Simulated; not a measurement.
# TaHg2P3: what a guessed cell relaxes into, part 3 of 3

Where does this trial cell of TaHg2P3 go when cell and atoms are let free?

DFT PBE, scalar-relativistic, plane waves, PAW. Earlier steps stand in the parts before.

**6. Second relaxation, mesh chosen anew**

input.yaml reads:

```yaml
crystal:
  lattice:
    - [4.947498317, 0.0, 0.0]
    - [-2.4737491585, 4.2846592277, 0.0]
    - [0.0, 0.0, 5.8082083996]
  atoms:
    - { symbol: Ta, position: [0.0, 0.0, 0.0] }
    - { symbol: Hg, position: [0.3333333333, 0.6666666667, 0.0] }
    - { symbol: Hg, position: [0.6666666667, 0.3333333333, 0.0] }
    - { symbol: P, position: [0.5, 0.0, 0.5] }
    - { symbol: P, position: [0.5, 0.5, 0.5] }
    - { symbol: P, position: [0.0, 0.5, 0.5] }
basis:
  ecutwfc: 420
kpoints:
  mp_grid: { grid: [12, 12, 8] }
hamiltonian:
  xc: pbe
scf:
  occupations: { method: gaussian, width: 0.1 }
output:
  forces: true
  stress: true
  eigenvalues: true
relax:
  adjacent_minimum: "off"
  f_tol: 0.01
  max_steps: 80
  cell: { stress_tol: 0.05 }
```

Launch:

```sh
> dft run input.yaml --threads 1 --pin off --max-ram 2048MiB --backend cpu --events-out ev --progress --plain --runs-dir out
```

The log of the run:

```text
Warning: RAYON_NUM_THREADS=1 ignored (pool sized by the plan → 1); use --threads N
Engine: dft, aarch64-unknown-linux-gnu
Pseudopotentials: kind: paw
Pseudopotential: Ta, paw, valence charge 13, recommended cutoff 420 eV (normal), Ta.paw
Pseudopotential: Hg, paw, valence charge 20, recommended cutoff 420 eV (normal), Hg.paw
Pseudopotential: P, paw, valence charge 5, recommended cutoff 420 eV (normal), P.paw
Functional definition: PBE
  parameter kappa = 0.804
  parameter beta = 0.06672455060314922
  exchange = pbe_x(kappa = kappa, mu = beta*pi^2/3)
  correlation = pbe_c(beta = beta)
Crystal: 6 atoms, lattice volume = 123.124 Å³
Basis set: ecut = 420 eV, 2437 PW (Γ), exchange–correlation on 72×72×80 points (8 copies of the dense FFT grid, shifted against one another)
Bands: 41, of which v1, the nominal top of the filled ones, is band 34 counted from 1 (33 counted from 0)
Symmetry: 24 space group operations
Space group: P6/mmm (ITA 191), of the structure as read, at distance tolerance 5.0e-5 Å
k-points: 95 of 1152
Non-local potential: Ta, projectors of the file, l = 0: 3, l = 1: 2, l = 2: 2, l = 3: 1
Non-local potential: Hg, projectors of the file, l = 0: 3, l = 1: 2, l = 2: 2, l = 3: 1
Non-local potential: P, projectors of the file, l = 0: 2, l = 1: 2, l = 2: 2
PAW form: soft (Blöchl's): semilocal exchange-correlation on the pseudo side does not see the compensation charge
PAW one-centre angular grid: Ta, 590 points (default); XC on 64 Gauss nodes
PAW one-centre angular grid: Hg, 590 points (default); XC on 64 Gauss nodes
PAW one-centre angular grid: P, 110 points (default); XC on 64 Gauss nodes
Initial density: superposition of atomic densities (neutral atoms: chi_scale 0, normalization atom), corrected by the library's trained network
Initial wavefunctions: pseudopotential atomic-orbital guess
Functional: x = pbe(κ = 0.804, μ = 0.2195149727645171), c = pbe(β = 0.06672455060314922)
SCF iter   1: F=—  HF=-39820.114152 eV  |F-HF|=—  |Δ(HF+E_count)|=         —  Δρ=9.63e-3  dr2=3.59e-1  ethr=1.77e-3  ⟨swp⟩=6.5  Hψ=15118  notcnv=0
preconditioner: auto → Kerker (q_TF=auto, 2.471 Å⁻¹)  [metal: Δε(μ)=0.019 eV  Ē_g=7.600 eV  σ=0.100 eV  W_gap=0.11  n_scr=22 (ndim 8)  ℏωp=22.2 eV  f_vac=0.004  D(μ)=5.31/eV (n_scr^D=52)]
SCF iter   2: F=—  HF=-39820.083556 eV  |F-HF|=—  |Δ(HF+E_count)|=   3.06e-2  Δρ=5.33e-3  dr2=1.30e-1  ethr=5.28e-4  ⟨swp⟩=1.3  Hψ=4720  notcnv=0  defer=1
SCF iter   3: F=—  HF=-39820.068555 eV  |F-HF|=—  |Δ(HF+E_count)|=   1.50e-2  Δρ=9.63e-4  dr2=2.24e-3  ethr=1.92e-4  ⟨swp⟩=1.7  Hψ=3922  notcnv=0  defer=1
SCF iter   4: F=—  HF=-39820.068396 eV  |F-HF|=—  |Δ(HF+E_count)|=   1.59e-4  Δρ=4.34e-4  dr2=8.82e-4  ethr=3.29e-6  ⟨swp⟩=2.3  Hψ=5244  notcnv=0  defer=1
SCF iter   5: F=—  HF=-39820.068310 eV  |F-HF|=—  |Δ(HF+E_count)|=   8.60e-5  Δρ=1.54e-4  dr2=4.79e-5  ethr=1.30e-6  ⟨swp⟩=2.0  Hψ=4822  notcnv=0  defer=1
SCF iter   6: F=—  HF=-39820.068318 eV  |F-HF|=—  |Δ(HF+E_count)|=   8.50e-6  Δρ=5.51e-5  dr2=5.73e-6  ethr=7.04e-8  ⟨swp⟩=2.3  Hψ=6117  notcnv=0  defer=6
SCF iter   7: F=—  HF=-39820.068323 eV  |F-HF|=—  |Δ(HF+E_count)|=   4.14e-6  Δρ=1.66e-5  dr2=5.65e-7  ethr=8.42e-9  ⟨swp⟩=2.1  Hψ=5837  notcnv=0  defer=6
SCF iter   8: F=-39820.068323 eV  HF=-39820.068323 eV  |F-HF|=8.67e-9  |Δ(HF+E_count)|=   6.13e-7  Δρ=4.81e-6  dr2=2.87e-8  ethr=1.47e-10  ⟨swp⟩=9.9  Hψ=16473  notcnv=0
SCF 1 converged in 8 iterations: F = -39820.068323 eV  dr2 = 2.87e-8
relax step   1: F+E_penalty+E_count = -39820.06832317 eV  Δ(F+E_penalty+E_count) = +0.000e0 eV  max|allowed force component| = 3.007e-17 eV/Å  Δτ_max = 0.0000 Å  P = -0.056 GPa  Ω = 123.124 Å³  (8 SCF iters, dr2 threshold 1.00e-7 eV, accepted)
Crystal: 6 atoms, lattice volume = 123.732 Å³
Initial density: handed on by an earlier stage of this run
Initial wavefunctions: those handed on with the density
iter 1 solved again at ethr=1.61e-6 eV; its pass at ethr=3.10e-3 eV (dr2=1.10e-3 eV) is discarded
SCF iter   1: F=—  HF=-39820.069924 eV  |F-HF|=—  |Δ(HF+E_count)|=         —  Δρ=4.74e-4  dr2=1.17e-3  ethr=1.61e-6  ⟨swp⟩=2.5  Hψ=21586  notcnv=0
preconditioner: auto → Kerker (q_TF=auto, 2.469 Å⁻¹)  [metal: Δε(μ)=0.007 eV  Ē_g=7.564 eV  σ=0.100 eV  W_gap=0.04  n_scr=22 (ndim 8)  ℏωp=22.1 eV  f_vac=0.002  D(μ)=5.52/eV (n_scr^D=52)]
SCF iter   2: F=—  HF=-39820.069817 eV  |F-HF|=—  |Δ(HF+E_count)|=   1.07e-4  Δρ=2.65e-4  dr2=4.47e-4  ethr=1.61e-6  ⟨swp⟩=1.1  Hψ=3904  notcnv=0
SCF iter   3: F=—  HF=-39820.069753 eV  |F-HF|=—  |Δ(HF+E_count)|=   6.47e-5  Δρ=6.34e-5  dr2=1.41e-5  ethr=6.57e-7  ⟨swp⟩=2.0  Hψ=4353  notcnv=0
SCF iter   4: F=—  HF=-39820.069743 eV  |F-HF|=—  |Δ(HF+E_count)|=   9.73e-6  Δρ=2.41e-5  dr2=1.29e-6  ethr=2.07e-8  ⟨swp⟩=2.0  Hψ=5358  notcnv=0
iter 5 did not close the SCF: its close was put off for the readings that it lacked (scf_convergence_deferred on its scf_iter line)
SCF iter   5: F=-39820.069743 eV  HF=-39820.069743 eV  |F-HF|=4.01e-8  |Δ(HF+E_count)|=   5.02e-8  Δρ=8.04e-6  dr2=1.34e-7  ethr=1.90e-9  ⟨swp⟩=2.1  Hψ=5459  notcnv=0
SCF iter   6: F=-39820.069743 eV  HF=-39820.069743 eV  |F-HF|=5.07e-9  |Δ(HF+E_count)|=   6.00e-8  Δρ=2.69e-6  dr2=1.56e-8  ethr=1.98e-10  ⟨swp⟩=3.5  Hψ=15278  notcnv=0
the search or the solves at the SCF's close seem to have found levels that the self-consistency loop had missed (the run counts 1). By its estimate they hold under 1e-12 electrons; where the run keeps them, the occupations were computed again with them
SCF 2 converged in 6 iterations: F = -39820.069743 eV  dr2 = 1.56e-8
relax step   2: F+E_penalty+E_count = -39820.06974290 eV  Δ(F+E_penalty+E_count) = -1.420e-3 eV  max|allowed force component| = 2.621e-17 eV/Å  Δτ_max = 0.0000 Å  P = -0.179 GPa  Ω = 123.732 Å³  energy of the carried Pulay correction = -1.336e-4 eV  (6 SCF iters, dr2 threshold 3.03e-7 eV, accepted)
Crystal: 6 atoms, lattice volume = 123.193 Å³
Basis set: ecut = 420 eV, 2401 PW (Γ), exchange–correlation on 72×72×80 points (8 copies of the dense FFT grid, shifted against one another)
iter 1 solved again at ethr=9.18e-6 eV; its pass at ethr=3.10e-3 eV (dr2=6.24e-3 eV) is discarded
SCF iter   1: F=—  HF=-39820.069657 eV  |F-HF|=—  |Δ(HF+E_count)|=         —  Δρ=1.22e-3  dr2=6.55e-3  ethr=9.18e-6  ⟨swp⟩=2.0  Hψ=18611  notcnv=0
preconditioner: auto → Kerker (q_TF=auto, 2.471 Å⁻¹)  [metal: Δε(μ)=0.014 eV  Ē_g=7.591 eV  σ=0.100 eV  W_gap=0.08  n_scr=22 (ndim 8)  ℏωp=22.2 eV  f_vac=0.002  D(μ)=5.44/eV (n_scr^D=52)]
SCF iter   2: F=—  HF=-39820.069218 eV  |F-HF|=—  |Δ(HF+E_count)|=   4.39e-4  Δρ=6.13e-4  dr2=1.73e-3  ethr=9.18e-6  ⟨swp⟩=1.3  Hψ=3921  notcnv=0
SCF iter   3: F=—  HF=-39820.069052 eV  |F-HF|=—  |Δ(HF+E_count)|=   1.66e-4  Δρ=8.83e-5  dr2=2.52e-5  ethr=2.54e-6  ⟨swp⟩=1.9  Hψ=4356  notcnv=0
SCF iter   4: F=—  HF=-39820.069045 eV  |F-HF|=—  |Δ(HF+E_count)|=   7.72e-6  Δρ=3.39e-5  dr2=3.75e-6  ethr=3.71e-8  ⟨swp⟩=2.0  Hψ=5062  notcnv=0
SCF iter   5: F=—  HF=-39820.069045 eV  |F-HF|=—  |Δ(HF+E_count)|=   1.43e-8  Δρ=1.39e-5  dr2=3.80e-7  ethr=5.52e-9  ⟨swp⟩=2.0  Hψ=5707  notcnv=0
SCF iter   6: F=-39820.069045 eV  HF=-39820.069045 eV  |F-HF|=1.67e-9  |Δ(HF+E_count)|=   1.21e-7  Δρ=3.98e-6  dr2=3.87e-8  ethr=3.18e-10  ⟨swp⟩=6.1  Hψ=15007  notcnv=0
SCF 3 converged in 6 iterations: F = -39820.069045 eV  dr2 = 3.87e-8
relax step   3: F+E_penalty+E_count = -39820.06904477 eV  Δ(F+E_penalty+E_count) = +6.981e-4 eV  max|allowed force component| = 4.472e-17 eV/Å  Δτ_max = 0.0000 Å  P = +0.517 GPa  Ω = 123.193 Å³  energy of the carried Pulay correction = +4.405e-6 eV  (6 SCF iters, dr2 threshold 2.16e-7 eV, rejected (line search))
Crystal: 6 atoms, lattice volume = 123.666 Å³
iter 1 solved again at ethr=4.82e-6 eV; its pass at ethr=3.10e-3 eV (dr2=3.28e-3 eV) is discarded
SCF iter   1: F=—  HF=-39820.070519 eV  |F-HF|=—  |Δ(HF+E_count)|=         —  Δρ=8.77e-4  dr2=3.32e-3  ethr=4.82e-6  ⟨swp⟩=2.8  Hψ=17704  notcnv=0
preconditioner: auto → Kerker (q_TF=auto, 2.469 Å⁻¹)  [metal: Δε(μ)=0.002 eV  Ē_g=7.578 eV  σ=0.100 eV  W_gap=0.01  n_scr=22 (ndim 8)  ℏωp=22.1 eV  f_vac=0.002  D(μ)=5.48/eV (n_scr^D=52)]
SCF iter   2: F=—  HF=-39820.070291 eV  |F-HF|=—  |Δ(HF+E_count)|=   2.28e-4  Δρ=4.27e-4  dr2=8.13e-4  ethr=4.82e-6  ⟨swp⟩=1.1  Hψ=3904  notcnv=0
SCF iter   3: F=—  HF=-39820.070211 eV  |F-HF|=—  |Δ(HF+E_count)|=   7.97e-5  Δρ=7.01e-5  dr2=1.50e-5  ethr=1.20e-6  ⟨swp⟩=1.9  Hψ=4241  notcnv=0
SCF iter   4: F=—  HF=-39820.070197 eV  |F-HF|=—  |Δ(HF+E_count)|=   1.45e-5  Δρ=2.64e-5  dr2=1.73e-6  ethr=2.21e-8  ⟨swp⟩=2.0  Hψ=5363  notcnv=0
SCF iter   5: F=—  HF=-39820.070196 eV  |F-HF|=—  |Δ(HF+E_count)|=   1.07e-6  Δρ=1.06e-5  dr2=3.16e-7  ethr=2.55e-9  ⟨swp⟩=2.1  Hψ=6168  notcnv=0
SCF iter   6: F=—  HF=-39820.070196 eV  |F-HF|=—  |Δ(HF+E_count)|=   5.85e-8  Δρ=3.82e-6  dr2=4.65e-8  ethr=4.65e-10  ⟨swp⟩=2.0  Hψ=5307  notcnv=0
SCF iter   7: F=—  HF=-39820.070196 eV  |F-HF|=—  |Δ(HF+E_count)|=   8.53e-9  Δρ=9.67e-7  dr2=2.14e-9  ethr=6.84e-11  ⟨swp⟩=2.0  Hψ=4864  notcnv=0
SCF iter   8: F=—  HF=-39820.070196 eV  |F-HF|=—  |Δ(HF+E_count)|=  6.04e-10  Δρ=2.46e-7  dr2=7.92e-11  ethr=3.15e-12  ⟨swp⟩=2.0  Hψ=5775  notcnv=0
SCF iter   9: F=-39820.070196 eV  HF=-39820.070196 eV  |F-HF|=7.28e-12  |Δ(HF+E_count)|=  1.46e-11  Δρ=5.39e-8  dr2=4.60e-12  ethr=1.00e-12  ⟨swp⟩=6.3  Hψ=14797  notcnv=0
SCF 4 converged in 9 iterations: F = -39820.070196 eV  dr2 = 4.60e-12
relax step   4: F+E_penalty+E_count = -39820.07019579 eV  Δ(F+E_penalty+E_count) = -4.529e-4 eV  max|allowed force component| = 3.624e-17 eV/Å  Δτ_max = 0.0000 Å  P = -0.008 GPa  Ω = 123.666 Å³  energy of the carried Pulay correction = -1.137e-4 eV  (9 SCF iters, accepted)
Crystal: 6 atoms, lattice volume = 123.764 Å³
Basis set: ecut = 420 eV, 2413 PW (Γ), exchange–correlation on 72×72×80 points (8 copies of the dense FFT grid, shifted against one another)
iter 1 solved again at ethr=1.24e-7 eV; its pass at ethr=3.10e-3 eV (dr2=8.40e-5 eV) is discarded
SCF iter   1: F=—  HF=-39820.070236 eV  |F-HF|=—  |Δ(HF+E_count)|=         —  Δρ=1.20e-4  dr2=8.15e-5  ethr=1.24e-7  ⟨swp⟩=3.0  Hψ=20219  notcnv=0
preconditioner: auto → Kerker (q_TF=auto, 2.469 Å⁻¹)  [metal: Δε(μ)=0.004 eV  Ē_g=7.570 eV  σ=0.100 eV  W_gap=0.02  n_scr=22 (ndim 8)  ℏωp=22.1 eV  f_vac=0.002  D(μ)=5.48/eV (n_scr^D=52)]
SCF iter   2: F=—  HF=-39820.070233 eV  |F-HF|=—  |Δ(HF+E_count)|=   3.81e-6  Δρ=6.72e-5  dr2=2.87e-5  ethr=1.20e-7  ⟨swp⟩=1.0  Hψ=3895  notcnv=0
SCF iter   3: F=—  HF=-39820.070227 eV  |F-HF|=—  |Δ(HF+E_count)|=   5.78e-6  Δρ=1.44e-5  dr2=7.76e-7  ethr=4.21e-8  ⟨swp⟩=1.1  Hψ=3901  notcnv=0
SCF iter   4: F=—  HF=-39820.070222 eV  |F-HF|=—  |Δ(HF+E_count)|=   5.23e-6  Δρ=5.03e-6  dr2=5.46e-8  ethr=1.14e-9  ⟨swp⟩=2.0  Hψ=4929  notcnv=0
iter 5 did not close the SCF: its close was put off for the readings that it lacked (scf_convergence_deferred on its scf_iter line)
SCF iter   5: F=-39820.070222 eV  HF=-39820.070222 eV  |F-HF|=2.30e-9  |Δ(HF+E_count)|=   9.51e-9  Δρ=1.81e-6  dr2=6.00e-9  ethr=8.03e-11  ⟨swp⟩=2.3  Hψ=5881  notcnv=0
SCF iter   6: F=-39820.070222 eV  HF=-39820.070222 eV  |F-HF|=2.26e-10  |Δ(HF+E_count)|=   3.17e-9  Δρ=6.05e-7  dr2=8.73e-10  ethr=8.82e-12  ⟨swp⟩=4.2  Hψ=15825  notcnv=0
SCF 5 converged in 6 iterations: F = -39820.070222 eV  dr2 = 8.73e-10
relax step   5: F+E_penalty+E_count = -39820.07022161 eV  Δ(F+E_penalty+E_count) = -2.583e-5 eV  max|allowed force component| = 4.086e-17 eV/Å  Δτ_max = 0.0000 Å  P = +0.002 GPa  Ω = 123.764 Å³  energy of the carried Pulay correction = -1.343e-4 eV  (6 SCF iters, dr2 threshold 6.86e-9 eV, accepted)
Initial wavefunctions: pseudopotential atomic-orbital guess (no wavefunctions were taken with the density)
iter 1 solved again at ethr=3.86e-7 eV; its pass at ethr=3.10e-3 eV (dr2=2.63e-4 eV) is discarded
SCF iter   1: F=—  HF=-39820.070118 eV  |F-HF|=—  |Δ(HF+E_count)|=         —  Δρ=1.50e-4  dr2=6.20e-7  ethr=3.86e-7  ⟨swp⟩=3.2  Hψ=25483  notcnv=0
preconditioner: auto → Kerker (q_TF=auto, 2.469 Å⁻¹)  [metal: Δε(μ)=0.006 eV  Ē_g=7.570 eV  σ=0.100 eV  W_gap=0.04  n_scr=22 (ndim 8)  ℏωp=22.1 eV  f_vac=0.002  D(μ)=5.48/eV (n_scr^D=52)]
SCF iter   2: F=—  HF=-39820.070320 eV  |F-HF|=—  |Δ(HF+E_count)|=   2.02e-4  Δρ=7.60e-5  dr2=1.60e-7  ethr=9.11e-10  ⟨swp⟩=2.7  Hψ=6213  notcnv=0
SCF iter   3: F=—  HF=-39820.070381 eV  |F-HF|=—  |Δ(HF+E_count)|=   6.09e-5  Δρ=8.55e-7  dr2=9.72e-10  ethr=2.35e-10  ⟨swp⟩=2.0  Hψ=5910  notcnv=0
SCF iter   4: F=—  HF=-39820.070381 eV  |F-HF|=—  |Δ(HF+E_count)|=   1.14e-9  Δρ=2.88e-7  dr2=1.32e-10  ethr=1.43e-12  ⟨swp⟩=2.0  Hψ=7204  notcnv=0
iter 5 did not close the SCF: its close was put off for the readings that it lacked (scf_convergence_deferred on its scf_iter line)
SCF iter   5: F=-39820.070381 eV  HF=-39820.070381 eV  |F-HF|=1.46e-11  |Δ(HF+E_count)|=  3.64e-11  Δρ=5.90e-8  dr2=6.55e-12  ethr=1.00e-12  ⟨swp⟩=1.1  Hψ=3900  notcnv=0
iter 6 did not close the SCF: its close was put off for the readings that it lacked (scf_convergence_deferred on its scf_iter line)
SCF iter   6: F=-39820.070381 eV  HF=-39820.070381 eV  |F-HF|=2.91e-11  |Δ(HF+E_count)|=  1.46e-11  Δρ=1.66e-8  dr2=7.16e-13  ethr=1.00e-12  ⟨swp⟩=1.1  Hψ=3900  notcnv=0
iter 7 did not close the SCF: its close was put off for the readings that it lacked (scf_convergence_deferred on its scf_iter line)
SCF iter   7: F=-39820.070381 eV  HF=-39820.070381 eV  |F-HF|=2.18e-11  |Δ(HF+E_count)|=  7.28e-12  Δρ=5.55e-9  dr2=9.44e-14  ethr=1.00e-12  ⟨swp⟩=1.1  Hψ=3903  notcnv=0
iter 8 did not close the SCF: its close was put off for the readings that it lacked (scf_convergence_deferred on its scf_iter line)
SCF iter   8: F=-39820.070381 eV  HF=-39820.070381 eV  |F-HF|=7.28e-12  |Δ(HF+E_count)|=  1.46e-11  Δρ=1.66e-9  dr2=6.64e-15  ethr=1.00e-12  ⟨swp⟩=1.0  Hψ=3897  notcnv=0
SCF iter   9: F=-39820.070381 eV  HF=-39820.070381 eV  |F-HF|=7.28e-12  |Δ(HF+E_count)|=    0.00e0  Δρ=4.66e-10  dr2=3.30e-16  ethr=1.00e-12  ⟨swp⟩=3.5  Hψ=10592  notcnv=0
SCF 6 converged in 9 iterations: F = -39820.070381 eV  dr2 = 3.30e-16
relax step   6: F+E_penalty+E_count = -39820.07038118 eV  Δ(F+E_penalty+E_count) = -1.596e-4 eV  max|allowed force component| = 4.472e-17 eV/Å  Δτ_max = 0.0000 Å  P = +0.003 GPa  Ω = 123.764 Å³  stress off target by 7.06e-3 GPa  SCF on the basis re-selected at this cell (its energy is not comparable with the rows above)  (9 SCF iters)
basis re-selected at this cell: Δ(F+E_penalty+E_count) = -1.596e-4 eV, ΔP = +0.002 GPa vs the last step (what re-selecting the basis moved, of the pressure what is left beyond the Pulay correction that the steps carried, after the strain that the cell walked since its last selection, with what the two solves' SCF thresholds leave and, on support functions, any second-order correction that the steps lacked; it is no measure of the basis error at this ecutwfc). This SCF's stress stands 7.06e-3 GPa from its target on what of the cell is left free (relax.cell.stress_tol is 5.00e-2 GPa) and its largest allowed force component is 4.47e-17 eV/Å (relax.f_tol is 1.00e-2 eV/Å): within both
SCF converged after 9 iterations
Free energy (F): -39820.070381 eV
Harris-Foulkes:  -39820.070381 eV  (|F-HF|=7.28e-12)
Internal energy: -39820.042986 eV  (E = F + TS)
E sigma→0 (E₀):  -39820.056684 eV
Entropy (-TS):   -0.027395 eV (-4.566 meV/atom)
Fermi energy:    12.207651 eV
--- Per-component energies (eV) ---
  E_band       = -1031.636403
  E_kinetic    = 1776.743359
  E_local      = -8595.324314  (includes V_loc(G=0)·N_el)
  E_nonlocal   = 255.127753
  E_hartree    = 3725.804757
  E_xc         = -840.383460
  E_vxc        = -906.919290  (∫ρ·V_xc dr)
  E_paw        = -29989.699372  (= ΣΔE_a)
  E_vpaw       = -1012.875406  (= ΣTr[D̂ρ^β])
  E_aug_tail   = 0.001983  (compensation charges beyond the density's cutoff)
  E_ewald      = -6152.313691
  E_smearing   = -0.027395  (= −TS)
  E_closure    = -0.000000  (closes the sum)
  Σ components = -39820.070381   (vs F -39820.070381, Δ=0.00e0)
--- Forces (eV/Å), atoms counted from 1 ---
  atom   1  Ta     0.00000000    -0.00000000    -0.00000000
  atom   2  Hg     0.00000000     0.00000000    -0.00000000
  atom   3  Hg    -0.00000000     0.00000000     0.00000000
  atom   4  P     -0.00000000    -0.00000000     0.00000000
  atom   5  P     -0.00000000     0.00000000     0.00000000
  atom   6  P     -0.00000000    -0.00000000     0.00000000
  max |Σ_I F_I| component: 9.25e-18 eV/Å
--- Stress (GPa, compression-positive) ---
        0.001417       0.000000       0.000000
        0.000000       0.001417       0.000000
        0.000000       0.000000       0.007062
  P = ⅓ Tr σ = 0.0033 GPa (0.033 kbar)
--- Band table (eV; the first three rows and the last of 95) ---
  k-point 0: bands = ["-103.5582", "-103.5535", "-56.9733", "-52.0939", "-52.0939", "-52.0302", "-52.0302", "-51.8455", "-51.8342", "-23.4479", "-23.4479", "-23.4154", "-1.8099", "2.5955", "3.9468", "3.9468", "4.2101", "4.2101", "4.2410", "4.3068", "4.3068", "4.6481", "4.6481", "4.9937", "4.9937", "5.7334", "5.8925", "6.7562", "8.2278", "8.2278", "10.1519", "10.1519", "11.7496", "12.2339", "12.2339", "12.8505", "12.8505", "12.9882", "14.9967", "15.8045", "16.7469"]
  k-point 1: bands = ["-103.5582", "-103.5535", "-56.9733", "-52.0939", "-52.0939", "-52.0302", "-52.0302", "-51.8455", "-51.8342", "-23.4479", "-23.4479", "-23.4154", "-1.7919", "2.5727", "3.9283", "3.9283", "4.1365", "4.1365", "4.2925", "4.3083", "4.3083", "4.7685", "4.7685", "4.9879", "4.9879", "5.2738", "5.8188", "7.4012", "8.2294", "8.2294", "10.0649", "10.0649", "11.8078", "12.2906", "12.2906", "12.7574", "12.9032", "12.9032", "15.4711", "15.6676", "16.1460"]
  k-point 2: bands = ["-103.5582", "-103.5535", "-56.9733", "-52.0939", "-52.0939", "-52.0302", "-52.0302", "-51.8455", "-51.8342", "-23.4479", "-23.4479", "-23.4154", "-1.7472", "2.5100", "3.8616", "3.8616", "4.0604", "4.0604", "4.3119", "4.3119", "4.4417", "4.7238", "4.9739", "4.9739", "4.9828", "4.9828", "5.6162", "8.2333", "8.2333", "8.4906", "9.8635", "9.8635", "11.9668", "12.3937", "12.4400", "12.4400", "13.0181", "13.0181", "14.8985", "15.3485", "16.4577"]
  k-point 94: bands = ["-103.5559", "-103.5559", "-56.9737", "-52.0992", "-52.0621", "-52.0621", "-52.0240", "-51.8399", "-51.8399", "-23.4493", "-23.4493", "-23.4155", "0.0526", "0.0526", "2.9766", "3.0154", "3.3402", "3.3402", "4.5951", "4.5951", "4.6439", "4.7744", "4.7744", "5.2458", "5.5086", "6.3344", "6.3344", "8.1455", "9.2690", "9.2690", "10.6575", "11.7394", "11.7526", "11.7526", "12.0938", "12.0938", "12.7849", "12.7849", "13.7973", "14.9121", "14.9342"]
--- Relaxed structure (5 steps of the walk, 4 accepted, 1 SCFs on fresh bases) ---
  F+E_penalty+E_count = -39820.07038118 eV   max|allowed force component| = 4.472e-17 eV/Å   (the final SCF, on the basis selected at the relaxed cell)
  cell:  # Å, volume = 123.7638 Å³
    - [4.9333172222885535, 0.0, 0.0]
    - [-2.4666586111442768, 4.272378039429171, 0.0]
    - [0.0, 0.0, 5.871983905351524]
  atoms:
    - { symbol: Ta, position: [-4.2067549416078533e-35, -2.8717692046364026e-35, 0.0] }
    - { symbol: Hg, position: [0.33333333333333326, 0.6666666666666666, 0.0] }
    - { symbol: Hg, position: [0.6666666666666667, 0.33333333333333326, 0.0] }
    - { symbol: P, position: [0.5, -5.493819348000073e-35, 0.5000000000000001] }
    - { symbol: P, position: [0.5, 0.5, 0.5000000000000001] }
    - { symbol: P, position: [0.0, 0.5, 0.5000000000000001] }
```

Wall time 2.3 min (1 thread of Arm Neoverse V2, shared host); peak memory 0.63 GiB.

Relaxation path:

| step | energy from step 1 (eV/cell) | largest force component (eV/Å) | pressure (GPa) | volume (Å³) |
| --- | --- | --- | --- | --- |
| 1 | 0.0000 | 0.0000 | -0.06 | 123.12 |
| 2 | -0.0014 | 0.0000 | -0.18 | 123.73 |
| 3 | -0.0007 | 0.0000 | 0.52 | 123.19 |
| 4 | -0.0019 | 0.0000 | -0.01 | 123.67 |
| 5 | -0.0019 | 0.0000 | 0.00 | 123.76 |
| 6 | -0.0021 | 0.0000 | 0.00 | 123.76 |

Step 1 is the start. Step 6 repeats the geometry before it on a plane-wave basis chosen anew for that cell, so its energy need not be comparable with the rows above. Step 3 was tried and not accepted.

|  | before | after | change |
| --- | --- | --- | --- |
| a (Å) | 4.947 | 4.933 | -0.3 % |
| b (Å) | 4.947 | 4.933 | -0.3 % |
| c (Å) | 5.808 | 5.872 | +1.1 % |
| volume (Å³/atom) | 20.52 | 20.63 | +0.5 % |
| shortest distance (Å) | 2.474 | 2.467 | -0.3 % |
| space group (0.01 Å) | P6/mmm | P6/mmm | same |

The run keeps the 24 symmetry operations of the start, so it could not have lowered the symmetry.

**7. Summary of results**

The summary covers parts 1 to 3. Changes of volume or cell count from the first structure of part 1.

| quantity | value |
| --- | --- |
| symmetry at the end (tolerance 0.05 Å) | space group P6/mmm (No. 191) |
| conventional cell | a = 4.933 Å, b = 4.933 Å, c = 5.872 Å, α = 90.00°, β = 90.00°, γ = 120.00° |
| volume | 20.63 Å³/atom |
| energy over the elements, black P | +1.02 eV/atom |
| gap on the mesh | none (metal) |

What this shows: The space group P6/mmm (No. 191) is kept, and the volume per atom shrinks by 3.5 % from the first guess. The formation energy is positive, so the separate elements lie lower. No finished test with a distortion of lower symmetry is shown, so the end may be a saddle point. The runs treat Hg, Ta without spin-orbit coupling.
